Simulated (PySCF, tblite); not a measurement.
# C5H8B2S: geometry, infrared bands and NMR shifts

Wanted: the infrared bands and NMR shifts of C5H8B2S (`BSB/C(C)=C\C#C`), by calculation.

The runs use tblite 0.8.0 and PySCF 2.14.0, with density-fitted response routines of our own; the level of theory stands in each step. All values are computed, except where a source is named. Atoms count from 0, in the outputs and in this text.

## 1. The molecule as given

16 atoms, charge 0, multiplicity 1; geometry from: force field or distance geometry start.

Bonds of the start (Å): B0–S1 1.89, S1–B2 1.87, B2–C3 1.60, C3–C4 1.51, C3–C5 1.34, C5–C6 1.45, C6–C7 1.21, B0–H8 1.18, B0–H9 1.18, B2–H10 1.18, C4–H11 1.11, C4–H12 1.11, C4–H13 1.12, C5–H14 1.08, C7–H15 1.05.

## 2. Optimising the geometry with GFN2-xTB

What the job is given:

```
{"job": {"kind": "relax", "xc": "GFN2-xTB", "basis": "xTB"}, "charge": 0, "multiplicity": 1}
B      2.392100    -1.826100     0.361700
S      0.981900    -1.807700     1.614300
B      0.368000    -0.139400     1.030600
C     -0.736900    -0.010200    -0.122400
C     -1.285700    -1.290300    -0.697000
C     -1.157400     1.169100    -0.594500
C     -0.669700     2.443000    -0.107100
C     -0.263100     3.506600     0.306900
H      3.437500    -1.359100     0.639700
H      2.203700    -2.291200    -0.703600
H      0.808800     0.832500     1.525500
H     -1.619100    -1.976200     0.106800
H     -2.165100    -1.098200    -1.352400
H     -0.492100    -1.790500    -1.307100
H     -1.890800     1.211700    -1.384400
H      0.080300     4.435000     0.671600
```

Launch:

```bash
OMP_NUM_THREADS=1 python probes_run.py task.json out
```

This one command runs all jobs of the session in turn.

Output:

```text
step      E/eV     max force
  0    -555.00345    1.831
  1    -555.11351    0.968
  2    -555.15633    1.417
  3    -555.17135    1.678
  4    -555.19986    0.277
  5    -555.20529    0.177
  6    -555.20991    0.184
  7    -555.21265    0.146
  8    -555.21517    0.130
  9    -555.21650    0.113
 10    -555.21763    0.088
 11    -555.21888    0.100
 12    -555.22080    0.141
 13    -555.22404    0.206
 14    -555.23000    0.315
 15    -555.23842    0.407
 16    -555.25474    0.438
 17    -555.28306    0.434
 18    -555.30978    0.529
 19    -555.35501    0.725
 20    -555.38922    0.837
 21    -555.43064    0.741
 22    -555.48035    0.576
 23    -555.53966    0.395
 24    -555.56172    0.342
 25    -555.57822    0.415
 26    -555.58709    0.275
 27    -555.60082    0.296
 28    -555.62552    0.388
 29    -555.63895    0.343
 30    -555.66245    0.360
 31    -555.68940    0.379
 32    -555.72844    0.460
 33    -555.77071    0.567
 34    -555.80863    0.494
 35    -555.80309    1.191
 36    -555.85644    0.439
 37    -555.87267    0.264
 38    -555.89115    0.237
 39    -555.90648    0.362
 40    -555.91293    0.234
 41    -555.91946    0.201
 42    -555.92437    0.165
 43    -555.92818    0.126
 44    -555.93087    0.176
 45    -555.93372    0.173
 46    -555.93666    0.132
 47    -555.93949    0.113
 48    -555.94161    0.096
 49    -555.94318    0.110
 50    -555.94462    0.101
 51    -555.94600    0.087
 52    -555.94724    0.079
 53    -555.94825    0.082
 54    -555.94931    0.095
 55    -555.95079    0.106
 56    -555.95302    0.119
 57    -555.95578    0.142
 58    -555.95861    0.131
 59    -555.96160    0.141
 60    -555.96595    0.165
 61    -555.97342    0.193
 62    -555.98414    0.246
 63    -555.99527    0.259
 64    -556.00554    0.216
 65    -556.00957    0.388
 66    -556.01579    0.226
 67    -556.02182    0.265
 68    -556.03120    0.268
 69    -556.03612    0.258
 70    -556.04365    0.186
 71    -556.04881    0.209
 72    -556.05463    0.469
 73    -556.05785    0.149
 74    -556.06056    0.146
 75    -556.06385    0.231
 76    -556.06697    0.184
 77    -556.06994    0.093
 78    -556.07055    0.067
 79    -556.07102    0.047
 80    -556.07133    0.046
 81    -556.07178    0.037
 82    -556.07208    0.035
 83    -556.07233    0.034
 84    -556.07253    0.033
 85    -556.07276    0.036
 86    -556.07298    0.033
 87    -556.07322    0.039
 88    -556.07344    0.038
 89    -556.07362    0.033
 90    -556.07376    0.030
 91    -556.07387    0.029
 92    -556.07396    0.023
 93    -556.07405    0.029
 94    -556.07417    0.033
 95    -556.07436    0.041
 96    -556.07465    0.052
 97    -556.07496    0.047
 98    -556.07521    0.043
 99    -556.07541    0.044
100    -556.07561    0.045
101    -556.07588    0.054
102    -556.07619    0.049
103    -556.07650    0.057
104    -556.07679    0.053
105    -556.07707    0.045
106    -556.07734    0.035
107    -556.07751    0.046
108    -556.07760    0.025
109    -556.07764    0.016
110    -556.07767    0.012
111    -556.07770    0.012
112    -556.07772    0.010
113    -556.07774    0.011
114    -556.07775    0.011
115    -556.07776    0.010
116    -556.07779    0.013
117    -556.07782    0.012
118    -556.07786    0.014
119    -556.07791    0.014
120    -556.07796    0.016
121    -556.07802    0.019
122    -556.07807    0.016
123    -556.07813    0.018
124    -556.07819    0.017
125    -556.07825    0.016
126    -556.07829    0.015
127    -556.07833    0.020
128    -556.07837    0.023
129    -556.07844    0.024
130    -556.07853    0.024
131    -556.07860    0.021
132    -556.07865    0.019
133    -556.07869    0.016
134    -556.07873    0.013
135    -556.07876    0.012
136    -556.07879    0.014
137    -556.07881    0.012
138    -556.07882    0.007
```

Relaxation path: (not every step is listed)

```
step  energy from step 0 (eV)  largest force (eV/Å)
   0                   0.0000                1.8315
   1                  -0.1101                0.9681
   2                  -0.1529                1.4173
   3                  -0.1679                1.6779
   4                  -0.1964                0.2768
   5                  -0.2018                0.1775
   6                  -0.2065                0.1837
   7                  -0.2092                0.1457
   8                  -0.2117                0.1302
  20                  -0.3858                0.8368
  32                  -0.7250                0.4599
  44                  -0.9274                0.1760
  56                  -0.9496                0.1195
  68                  -1.0277                0.2676
  80                  -1.0679                0.0456
  92                  -1.0705                0.0234
 104                  -1.0733                0.0528
 116                  -1.0743                0.0131
 128                  -1.0749                0.0226
 133                  -1.0752                0.0163
 134                  -1.0753                0.0133
 135                  -1.0753                0.0122
 136                  -1.0753                0.0142
 137                  -1.0754                0.0122
 138                  -1.0754                0.0070
```

Distances of close pairs at the start and the end, largest changes first:

```
  bond  before (Å)  after (Å)  change (Å)
 B0–S1       1.886      1.766      -0.120
 S1–B2       1.871      1.804      -0.067
 B2–C3       1.602      1.544      -0.058
 C5–C6       1.449      1.404      -0.045
C4–H13       1.119      1.089      -0.030
C4–H12       1.113      1.088      -0.025
C4–H11       1.108      1.089      -0.019
 C3–C5       1.338      1.353      +0.015
```

The next job starts from the end point, and lists it.

## 3. Infrared spectrum with GFN2-xTB

What the job is given:

```
{"job": {"kind": "ir", "xc": "GFN2-xTB", "basis": "xTB"}, "charge": 0, "multiplicity": 1}
B      2.867480    -1.835197     0.814264
S      1.226716    -1.968467     0.173696
B      0.577591    -0.285634     0.184404
C     -0.858215    -0.023707    -0.319325
C     -1.709299    -1.172541    -0.781090
C     -1.380024     1.223956    -0.357315
C     -0.714086     2.393367     0.041236
C     -0.202182     3.432403     0.366191
H      3.297234    -0.798982     1.137100
H      3.489318    -2.819440     0.898570
H      1.259540     0.580203     0.573231
H     -1.844977    -1.881590     0.034534
H     -2.686069    -0.842186    -1.129463
H     -1.205774    -1.706992    -1.585278
H     -2.391712     1.388850    -0.718314
H      0.266861     4.324901     0.656150
```

Output:

```text
mode    cm-1     km/mol
  1      48.5      1.91
  2      74.6      0.15
  3      91.8      0.11
  4     111.4      0.81
  5     149.0      0.02
  6     165.8      1.17
  7     245.4      0.04
  8     271.3      0.03
  9     296.5      0.72
 10     378.9      0.87
 11     394.8      0.05
 12     413.7      0.27
 13     516.3      3.63
 14     631.2      8.83
 15     661.6     21.10
 16     688.9     94.22
 17     733.2     15.99
 18     792.7    141.29
 19     797.4     61.90
 20     830.4     10.85
 21     839.9      8.89
 22     864.3     39.16
 23    1004.7     11.19
 24    1023.3      4.35
 25    1055.2    186.92
 26    1100.2      8.03
 27    1168.6     95.15
 28    1192.3     81.49
 29    1313.1     51.45
 30    1404.4      7.84
 31    1469.7      8.65
 32    1480.8      4.62
 33    1589.7     77.05
 34    2233.5     10.08
 35    2649.1     59.63
 36    2657.4    105.58
 37    2698.5     95.13
 38    2997.8     31.00
 39    3009.5     17.41
 40    3023.6     52.45
 41    3026.5     15.02
 42    3393.7      6.47
```

The strongest bands and the atoms that carry them (share of the mass-weighted mode):

```
cm⁻¹  km/mol                       atoms
 689    94.2           H10 48 %, B2 34 %
 793   141.3   H9 39 %, H8 35 %, B0 25 %
1055   186.9           H10 50 %, B2 23 %
1169    95.2   H8 43 %, H9 42 %, B0 15 %
1192    81.5  C3 42 %, H14 28 %, C4 11 %
1590    77.0            C3 47 %, C5 46 %
2657   105.6                    H10 76 %
2698    95.1   H9 56 %, H8 32 %, B0 12 %
```

## 4. Shielding tensors: PBE0/pcSseg-1

Settings changed since step 3:

```diff
@@ -1,2 +1,2 @@
-{"job": {"kind": "ir", "xc": "GFN2-xTB", "basis": "xTB"}, "charge": 0, "multiplicity": 1}
+{"job": {"kind": "nmr", "xc": "PBE0", "basis": "pcSseg-1"}, "charge": 0, "multiplicity": 1}
 B      2.867480    -1.835197     0.814264
```

Method: GIAO PBE0/pcSseg-1 NMR shielding, non-relativistic, gas phase.

Output:

```text
coarse grid: 14192 points
cycle   1  E = -642.5887199557  dE =  9.351e-01  |g| = 3.689e-01  |ddm| = 3.809e+00
cycle   2  E = -642.5982789459  dE = -9.559e-03  |g| = 3.316e-01  |ddm| = 8.635e-01
cycle   3  E = -642.6253337394  dE = -2.705e-02  |g| = 8.193e-02  |ddm| = 3.709e-01
cycle   4  E = -642.6266553024  dE = -1.322e-03  |g| = 3.993e-02  |ddm| = 1.055e-01
cycle   5  E = -642.6271021190  dE = -4.468e-04  |g| = 6.639e-03  |ddm| = 4.520e-02
cycle   6  E = -642.6271140541  dE = -1.194e-05  |g| = 2.016e-03  |ddm| = 8.400e-03
cycle   7  E = -642.6271146771  dE = -6.231e-07  |g| = 1.231e-03  |ddm| = 2.187e-03
final grid: 133184 points
cycle   8  E = -642.6748988311  dE = -4.216e-05  |g| = 8.174e-03  |ddm| = 5.378e-02
cycle   9  E = -642.6748929346  dE =  5.896e-06  |g| = 9.498e-03  |ddm| = 1.736e-02
cycle  10  E = -642.6749157670  dE = -2.283e-05  |g| = 2.025e-03  |ddm| = 9.970e-03
cycle  11  E = -642.6749167853  dE = -1.018e-06  |g| = 4.825e-04  |ddm| = 1.743e-03
cycle  12  E = -642.6749168478  dE = -6.249e-08  |g| = 1.026e-04  |ddm| = 6.313e-04
cycle  13  E = -642.6749168504  dE = -2.537e-09  |g| = 2.617e-05  |ddm| = 1.353e-04
cycle  14  E = -642.6749168505  dE = -1.727e-10  |g| = 7.319e-06  |ddm| = 3.184e-05
converged SCF energy = -642.6749168505

GIAO shielding tensors (ppm)
atom      isotropic    diamagn.    paramagn.     s11        s22        s33       span
  0 B       23.080     195.242    -172.162    -35.430    -18.297    122.966    158.396
  1 S      326.831    1060.930    -734.099     59.781    114.410    806.301    746.520
  2 B       32.693     194.637    -161.944    -11.693      7.409    102.364    114.057
  3 C       22.780     261.291    -238.511   -104.822     -4.633    177.795    282.617
  4 C      160.019     247.485     -87.467    146.300    152.225    181.531     35.231
  5 C       44.398     255.544    -211.146    -57.902     55.772    135.322    193.224
  6 C       99.636     253.356    -153.720     -0.414      2.434    296.889    297.303
  7 C       87.048     261.400    -174.352     36.686     42.825    181.633    144.948
  8 H       23.908      29.913      -6.005     17.898     25.870     27.956     10.058
  9 H       24.003      29.154      -5.150     18.928     26.029     27.053      8.124
 10 H       23.997      32.589      -8.593     19.779     23.057     29.154      9.375
 11 H       29.270      29.515      -0.245     25.306     28.555     33.949      8.643
 12 H       29.825      29.341       0.484     25.923     29.208     34.344      8.421
 13 H       29.205      29.622      -0.418     25.018     28.827     33.768      8.750
 14 H       24.882      29.157      -4.275     21.923     23.773     28.949      7.026
 15 H       28.328      35.133      -6.805     24.729     25.390     34.864     10.135
```

Run time: 68 s. Hardware: 1 thread of Arm Neoverse N1, shared host; peak memory 0.83 GiB.

Shifts follow as δ = σ(reference) − σ, with reference shieldings (ppm) from runs at the same level and on the same kind of geometry: 1H TMS 31.72, 13C TMS 186.9, 11B BF3·OEt2 100.1, 33S CS2 504. The references are single molecules in the gas phase. Atoms listed in one row are averaged.

```
        atoms                           environment  σ (ppm)  δ (ppm)  δ scaled to CDCl3
           C3       fully substituted alkene carbon     22.8    164.1              158.3
           C5                             alkene CH     44.4    142.5              137.2
           C7                terminal alkyne carbon     87.0     99.9               95.6
           C6                         alkyne carbon     99.6     87.3               83.3
           C4                 allylic methyl carbon    160.0     26.9               24.3
       H8, H9       hydrogen on a boron bonded to S    23.96     7.76                  –
          H10    hydrogen on a boron bonded to C, S    24.00     7.72                  –
          H14              hydrogen on an alkene CH    24.88     6.84               6.55
          H15  hydrogen on a terminal alkyne carbon    28.33     3.39               3.30
H11, H12, H13  hydrogen on an allylic methyl carbon    29.43     2.28               2.26
           B0                boron bonded to S, 2 H     23.1     77.0                  –
           B2               boron bonded to C, S, H     32.7     67.4                  –
           S1                  sulfur bonded to 2 B      327      177                  –
```

The scaled column applies a straight-line fit of computed shieldings to shifts measured in CDCl3, with any fitted terms for Cl, Br or S neighbours (root-mean-square error 0.16 ppm for H, 1.9 ppm for C).

The run also stored atomic charges by several schemes (e):

```
atoms  Mulliken    IAO  Hirshfeld  ESP fit
   B0      0.06  -0.13       0.10     0.32
   S1     -0.29   0.11      -0.02    -0.29
   B2      0.41  -0.03       0.10     0.28
   C3     -0.52  -0.09      -0.05     0.10
   C4     -0.17  -0.42      -0.12    -0.52
   C5     -0.08  -0.11      -0.01    -0.19
   C6      0.29  -0.02      -0.03     0.01
   C7     -0.36  -0.22      -0.09    -0.38
```

Mayer bond orders: B0–S1 1.23, S1–B2 1.09, B2–C3 0.98, C3–C4 1.07, C3–C5 1.76, C5–C6 1.14, C6–C7 2.35.

The fields below are evaluated on a grid from the run's orbitals.

Frontier orbitals at PBE0/pcSseg-1, with the share of their density that lies nearest to each atom:

```
orbital  energy (eV)                                         lies on
   HOMO        -7.23  C3, C7 about 25 % each; C5, C6 about 14 % each
   LUMO        -2.61                       B2 29 %; C5 17 %; B0 13 %
```

ELF in a plane through or near 14 of the atoms.

Ten even steps from '0' (0.00) to '9' (1.00):
```
0000000000000000000000000000
0000000000000000000000000000
0000000000000000001310000000
0000000000000000039991000000
0000000000000000169992000000
0000006998001001565872000000
0000007999019811783464100000
0005875998079970644874000000
0019996823059950542642000000
0019999287666162567200000000
0006982556293972828981000000
0000000573361542649995000000
0000000699830388204991000000
0000000356202613992000000000
0000000000001557999000000000
0000000000000013995000000000
0000000000000000100000000000
0000000000000000000000000000
0000000000000000000000000000
0000000000000000000000000000
```
The map spans 14.3 Å across and 12.0 Å up, centred on the molecule. Atoms in the plane (x, y in Å): B0 (-3.4, 0.8), S1 (-2.3, -0.5), B2 (-0.6, 0.2), C3 (0.6, -0.7), C4 (0.5, -2.2), C5 (1.9, -0.1), C6 (2.2, 1.2), C7 (2.5, 2.4), H8 (-3.0, 1.9), H9 (-4.5, 0.5), H10 (-0.6, 1.4), H12 (1.4, -2.7), H14 (2.7, -0.8), H15 (2.8, 3.4).

On the surface of density 0.002 e/bohr³ the electrostatic potential runs from -0.63 V near C7 to 1.49 V near H15.

## 5. Outcome

| quantity | value |
| --- | --- |
| strongest single infrared mode (GFN2-xTB) | 1055 cm⁻¹, 187 km/mol |
| zero-point energy (GFN2-xTB) | 70.7 kcal/mol |
| 13C shifts against TMS (PBE0/pcSseg-1) | 164.1, 142.5, 99.9, 87.3, 26.9 ppm |
| 1H shifts against TMS (PBE0/pcSseg-1, means over atoms taken as alike) | 7.76, 7.72, 6.84, 3.39, 2.28 ppm |
| 11B shifts against BF3·OEt2 (PBE0/pcSseg-1) | 77.0, 67.4 ppm |
| 33S shifts against CS2 (PBE0/pcSseg-1) | 177 ppm |
| surface potential, least and greatest | -0.63 V and 1.49 V |

Relaxing lowered the energy by 1.075 eV in 138 steps; the close pair that moved most is B0–S1, from 1.886 to 1.766 Å. All 42 modes are real, so the xTB geometry is a minimum. The strongest single mode, at 1055 cm⁻¹, moves mainly H10 and B2. GFN2-xTB is a fitted tight-binding method: band positions and strengths are rough. Its intensities can rank the bands wrongly. At PBE0/pcSseg-1: The largest span, 747 ppm, is at S1, where the paramagnetic term is -734 ppm. By nearest atom (PBE0/pcSseg-1), the HOMO sits on C3, C7 about 25 % each; C5, C6 about 14 % each and the LUMO on B2 29 %; C5 17 %.
